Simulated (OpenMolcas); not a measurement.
# A workflow on C8H18 (2,5-dimethylhexane)

Wanted: the energy (HF/ANO-RCC-MB), then a single-point energy (CASSCF(4,4)/ANO-RCC-VDZ), then the energy (CASPT2(4,4)/ANO-RCC-VDZ) of C8H18 (2,5-dimethylhexane). 

Program for the calculation: OpenMolcas 26.06.

## (1) The system as given

C8H18: 26 atoms, total charge 0, spin state singlet. As SMILES, `CC(C)CCC(C)C`. The shape is that of a PBE0-D4/def2-TZVP optimisation. This is one conformer, not always the lowest.

Some bond lengths: C1–C2 1.522 Å, C2–C3 1.522 Å, C2–C4 1.526 Å, C4–C5 1.520 Å, C5–C6 1.526 Å, C6–C7 1.522 Å, C6–C8 1.522 Å, C1–H9 1.093 Å, C1–H10 1.095 Å, C1–H11 1.092 Å, C2–H12 1.099 Å, C3–H13 1.095 Å, C3–H14 1.093 Å, C3–H15 1.093 Å, C4–H16 1.097 Å, C4–H17 1.097 Å. Some angles: C1–C2–C3 110.5°, C1–C2–C4 112.2°, C3–C2–C4 110.4°, C2–C4–C5 114.7°, C4–C5–C6 114.7°, C5–C6–C7 112.2°, C5–C6–C8 110.4°, C7–C6–C8 110.5°, C1–C2–H12 108.0°, C3–C2–H12 108.0°.

## (2) A single-point energy at HF/ANO-RCC-MB (DKH2) (run 1)

step1.input reads:

```
&GATEWAY
Coord
26
bohr
C     -3.92571705     2.21948333     2.12443011
C     -1.82377468     3.26847031     0.46373879
C     -2.88976919     5.12304752    -1.45773473
C     -0.34260735     1.18088986    -0.86643943
C      1.03594786    -0.62058606     0.89667505
C      2.83610097    -2.45040787    -0.41951920
C      1.46094727    -4.21106570    -2.23214450
C      4.32350440    -3.96464541     1.52028467
H     -4.99171156     3.74505923     3.02034926
H     -5.25513938     1.10567876     0.99475183
H     -3.19760558     1.00268868     3.62298293
H     -0.49699797     4.29950488     1.68336803
H     -4.22826220     4.17648371    -2.72026076
H     -1.39537377     5.94016510    -2.62671931
H     -3.89378068     6.67318986    -0.53214688
H      1.04256190     2.06036839    -2.13463463
H     -1.64878604     0.12887932    -2.08474586
H     -0.32786748    -1.72607584     1.99838538
H      2.11706018     0.49284057     2.27239566
H      4.18423159    -1.32016267    -1.52236337
H      0.50361201    -3.17965318    -3.74090184
H      0.03609377    -5.32241363    -1.22284178
H      2.77581870    -5.53595268    -3.11691427
H      5.67692625    -5.23227369     0.61000359
H      3.05323050    -5.12607109     2.66886021
H      5.37135754    -2.72744172     2.80057412
Basis = ANO-RCC-MB
Group = NoSym
&SEWARD
&SCF
PrOrbitals = 0
```

Started as:

```
$ export MOLCAS_MEM=1860
$ pymolcas step1.input > step1.log
```

What it wrote, cut to the lines that bear on the results:

```text
--- Start Module: gateway ---
[...]
--- Stop Module: gateway /rc=_RC_ALL_IS_WELL_ ---
--- Start Module: seward ---
[...]
      Basis functions           58
--- Stop Module: seward /rc=_RC_ALL_IS_WELL_ ---
[...]
--- Start Module: scf ---
[...]
       Convergence after   8 Iterations
[...]
::    Total SCF energy                               -313.2107068240
[...]
      Total spin, S                                     0.0000000000
[...]
      Total electronic charge=   66.000000
      Total            charge=   -0.000000
[...]
      Dipole Moment (debye):
      Origin of the operator (angstrom)=    0.0344    0.0278    0.0015
                   X=  8.0929E-02               Y=  6.5482E-02               Z=  3.6332E-03           Total=  1.0417E-01
      Quadrupole Moment (debye*angstrom):
[...]
--- Stop Module: scf /rc=_RC_ALL_IS_WELL_ ---
[...]
```

Run time: 19 s. Hardware: 1 thread of Intel Xeon Platinum 8488C (Sapphire Rapids), shared host; peak memory 0.4 GiB.

## (3) A single-point energy at CASSCF(4,4)/ANO-RCC-VDZ (DKH2, RICD fitting) (run 2)

step2.input reads:

```
* C8H18 CASSCF

&GATEWAY
 Coord
 26
 bohr
 C     -3.92571705     2.21948333     2.12443011
 C     -1.82377468     3.26847031     0.46373879
 C     -2.88976919     5.12304752    -1.45773473
 C     -0.34260735     1.18088986    -0.86643943
 C      1.03594786    -0.62058606     0.89667505
 C      2.83610097    -2.45040787    -0.41951920
 C      1.46094727    -4.21106570    -2.23214450
 C      4.32350440    -3.96464541     1.52028467
 H     -4.99171156     3.74505923     3.02034926
 H     -5.25513938     1.10567876     0.99475183
 H     -3.19760558     1.00268868     3.62298293
 H     -0.49699797     4.29950488     1.68336803
 H     -4.22826220     4.17648371    -2.72026076
 H     -1.39537377     5.94016510    -2.62671931
 H     -3.89378068     6.67318986    -0.53214688
 H      1.04256190     2.06036839    -2.13463463
 H     -1.64878604     0.12887932    -2.08474586
 H     -0.32786748    -1.72607584     1.99838538
 H      2.11706018     0.49284057     2.27239566
 H      4.18423159    -1.32016267    -1.52236337
 H      0.50361201    -3.17965318    -3.74090184
 H      0.03609377    -5.32241363    -1.22284178
 H      2.77581870    -5.53595268    -3.11691427
 H      5.67692625    -5.23227369     0.61000359
 H      3.05323050    -5.12607109     2.66886021
 H      5.37135754    -2.72744172     2.80057412
 Basis
 ANO-RCC-MB
 Group
 NoSym

&SEWARD

&RASSCF
 FileOrb
 $CurrDir/step1.ScfOrb
 Alter
 2
 1 9 32
 1 35 56
 Spin
 1
 Nactel
 4 0 0
 Inactive
 31
 Ras2
 4
 OrbListing
 Nothing
>>> COPY $Project.RunFile RUNFIL1
>>> COPY $Project.RasOrb INPORB

&GATEWAY
 Coord
 26
 bohr
 C     -3.92571705     2.21948333     2.12443011
 C     -1.82377468     3.26847031     0.46373879
 C     -2.88976919     5.12304752    -1.45773473
 C     -0.34260735     1.18088986    -0.86643943
 C      1.03594786    -0.62058606     0.89667505
 C      2.83610097    -2.45040787    -0.41951920
 C      1.46094727    -4.21106570    -2.23214450
 C      4.32350440    -3.96464541     1.52028467
 H     -4.99171156     3.74505923     3.02034926
 H     -5.25513938     1.10567876     0.99475183
 H     -3.19760558     1.00268868     3.62298293
 H     -0.49699797     4.29950488     1.68336803
 H     -4.22826220     4.17648371    -2.72026076
 H     -1.39537377     5.94016510    -2.62671931
 H     -3.89378068     6.67318986    -0.53214688
 H      1.04256190     2.06036839    -2.13463463
 H     -1.64878604     0.12887932    -2.08474586
 H     -0.32786748    -1.72607584     1.99838538
 H      2.11706018     0.49284057     2.27239566
 H      4.18423159    -1.32016267    -1.52236337
 H      0.50361201    -3.17965318    -3.74090184
 H      0.03609377    -5.32241363    -1.22284178
 H      2.77581870    -5.53595268    -3.11691427
 H      5.67692625    -5.23227369     0.61000359
 H      3.05323050    -5.12607109     2.66886021
 H      5.37135754    -2.72744172     2.80057412
 Basis
 ANO-RCC-VDZ
 Group
 NoSym
 RICD

&SEWARD
>>> COPY $Project.RunFile RUNFIL2

&EXPBAS

&RASSCF
 FileOrb
 $Project.ExpOrb
 Spin
 1
 Nactel
 4 0 0
 Inactive
 31
 Ras2
 4
 OrbListing
 Nothing
 OrbAppear
 Compact
```

Started as:

```
$ export MOLCAS_MEM=1860
$ pymolcas step2.input > step2.log
```

What it wrote, cut to the lines that bear on the results:

```text
--- Start Module: gateway ---
[...]
--- Stop Module: gateway /rc=_RC_ALL_IS_WELL_ ---
[...]
      Basis functions           58
[...]
      Number of active orbitals                  4
[...]
      Spin quantum number                      0.0
[...]
      Active orbitals                            4
[...]
      Number of CSFs                            20
[...]
      Number of root(s) required                 1
[...]
      Convergence after 24 iterations
[...]
      printout of CI-coefficients larger than  0.05 for root  1
      energy=    -313.240881
      conf/sym  1111     Coeff  Weight
             1  2200  -0.99088 0.98184
             8  2002   0.05976 0.00357
            10  udud   0.06127 0.00375
            12  0220   0.05438 0.00296
      Natural orbitals and occupation numbers for root  1
      sym 1:   1.983467   1.980035   0.018790   0.017708
      ************************************************************************************************************************
      *                                                    Final results                                                     *
[...]
::    RASSCF root number  1 Total energy:   -313.24088095
[...]
      Basis functions          108
[...]
--- Start Module: expbas ---
[...]
--- Stop Module: expbas /rc=_RC_ALL_IS_WELL_ ---
--- Start Module: rasscf ---
[...]
      Convergence after 10 iterations
[...]
      Natural orbitals and occupation numbers for root  1
      sym 1:   1.983203   1.980815   0.018581   0.017401
      ************************************************************************************************************************
      *                                                    Final results                                                     *
[...]
::    RASSCF root number  1 Total energy:   -313.51210926
[...]
      Total electronic charge=   66.000000
      Total            charge=   -0.000000
[...]
      Dipole Moment (debye):
      Origin of the operator (angstrom)=    0.0344    0.0278    0.0015
                   X=  6.9238E-02               Y=  5.2568E-02               Z=  1.4083E-02           Total=  8.8066E-02
      Quadrupole Moment (debye*angstrom):
[...]
--- Stop Module: rasscf /rc=_RC_ALL_IS_WELL_ ---
[...]
```

It took 28 s on 1 thread of Intel Xeon Platinum 8488C (Sapphire Rapids), shared host; peak memory 0.41 GiB.

## (4) A single-point energy at CASPT2(4,4)/ANO-RCC-VDZ (DKH2, RICD fitting, ipea shift 0.25 Eh, pt2 variant SS) (run 3)

step3.inp reads:

```
&GATEWAY
 Coord
 26
 bohr
 C     -3.92571705     2.21948333     2.12443011
 C     -1.82377468     3.26847031     0.46373879
 C     -2.88976919     5.12304752    -1.45773473
 C     -0.34260735     1.18088986    -0.86643943
 C      1.03594786    -0.62058606     0.89667505
 C      2.83610097    -2.45040787    -0.41951920
 C      1.46094727    -4.21106570    -2.23214450
 C      4.32350440    -3.96464541     1.52028467
 H     -4.99171156     3.74505923     3.02034926
 H     -5.25513938     1.10567876     0.99475183
 H     -3.19760558     1.00268868     3.62298293
 H     -0.49699797     4.29950488     1.68336803
 H     -4.22826220     4.17648371    -2.72026076
 H     -1.39537377     5.94016510    -2.62671931
 H     -3.89378068     6.67318986    -0.53214688
 H      1.04256190     2.06036839    -2.13463463
 H     -1.64878604     0.12887932    -2.08474586
 H     -0.32786748    -1.72607584     1.99838538
 H      2.11706018     0.49284057     2.27239566
 H      4.18423159    -1.32016267    -1.52236337
 H      0.50361201    -3.17965318    -3.74090184
 H      0.03609377    -5.32241363    -1.22284178
 H      2.77581870    -5.53595268    -3.11691427
 H      5.67692625    -5.23227369     0.61000359
 H      3.05323050    -5.12607109     2.66886021
 H      5.37135754    -2.72744172     2.80057412
 Basis = ANO-RCC-VDZ
 Group = NoSym
 RICD

&SEWARD

&RASSCF
 FileOrb = $CurrDir/step2.RasOrb
 Spin = 1
 Nactel = 4 0 0
 Inactive = 31
 Ras2 = 4
 OrbListing = Nothing
 OrbAppear = Compact

&CASPT2
 Imaginary = 0.2
```

Started as:

```
$ export MOLCAS_MEM=1860
$ pymolcas step3.inp > step3.log
```

What it wrote, cut to the lines that bear on the results:

```text
--- Start Module: gateway ---
[...]
--- Stop Module: gateway /rc=_RC_ALL_IS_WELL_ ---
[...]
      Basis functions          108
[...]
--- Start Module: rasscf ---
[...]
      Number of active orbitals                  4
[...]
      Spin quantum number                      0.0
[...]
      Active orbitals                            4
[...]
      Number of CSFs                            20
[...]
      Number of root(s) required                 1
[...]
      Convergence after  4 iterations
[...]
      printout of CI-coefficients larger than  0.05 for root  1
      energy=    -313.512109
      conf/sym  1111     Coeff  Weight
             1  2200  -0.99101 0.98210
             8  2002   0.06116 0.00374
            10  udud   0.07259 0.00527
            12  0220   0.05859 0.00343
      Natural orbitals and occupation numbers for root  1
      sym 1:   1.983203   1.980815   0.018581   0.017402
      ************************************************************************************************************************
      *                                                    Final results                                                     *
[...]
::    RASSCF root number  1 Total energy:   -313.51210926
[...]
      Total electronic charge=   66.000000
      Total            charge=   -0.000000
[...]
      Dipole Moment (debye):
      Origin of the operator (angstrom)=    0.0344    0.0278    0.0015
                   X=  6.9230E-02               Y=  5.2572E-02               Z=  1.4087E-02           Total=  8.8063E-02
      Quadrupole Moment (debye*angstrom):
[...]
--- Stop Module: rasscf /rc=_RC_ALL_IS_WELL_ ---
[...]
--- Start Module: caspt2 ---
[...]
      E2 (Variational):          -0.7057624741
      Total energy:            -314.2178717337
[...]
      Reference weight:           0.79121
[...]
::    CASPT2 Root  1     Total energy:   -314.21787173
[...]
--- Stop Module: caspt2 /rc=_RC_ALL_IS_WELL_ ---
[...]
```

It took 9.6 s on 1 thread of Intel Xeon Platinum 8488C (Sapphire Rapids), shared host; peak memory 0.083 GiB.

## (5) What came out

| quantity | value |
| --- | --- |
| run 1, HF/ANO-RCC-MB: total energy | -313.21071 Eh |
| run 1, HF/ANO-RCC-MB: dipole moment | 0.10 D |
| run 1, HF/ANO-RCC-MB: HOMO energy | -13.16 eV |
| run 1, HF/ANO-RCC-MB: LUMO energy | 11.92 eV |
| run 1, HF/ANO-RCC-MB: HOMO–LUMO gap | 25.08 eV |
| run 2, CASSCF(4,4)/ANO-RCC-VDZ: total energy | -313.51211 Eh |
| run 2, CASSCF(4,4)/ANO-RCC-VDZ: dipole moment (CASSCF density) | 0.09 D |
| run 3, CASPT2(4,4)/ANO-RCC-VDZ: total energy | -314.21787 Eh |
| run 3, CASPT2(4,4)/ANO-RCC-VDZ: dipole moment (CASSCF density) | 0.09 D |

What this shows: Mulliken charges (run 2, CASSCF(4,4)/ANO-RCC-VDZ) run from -0.24 on C1 to +0.12 on H18; they depend strongly on the basis. Mulliken charges (run 3, CASPT2(4,4)/ANO-RCC-VDZ) of the CASSCF density run from -0.24 on C1 to +0.12 on H18.
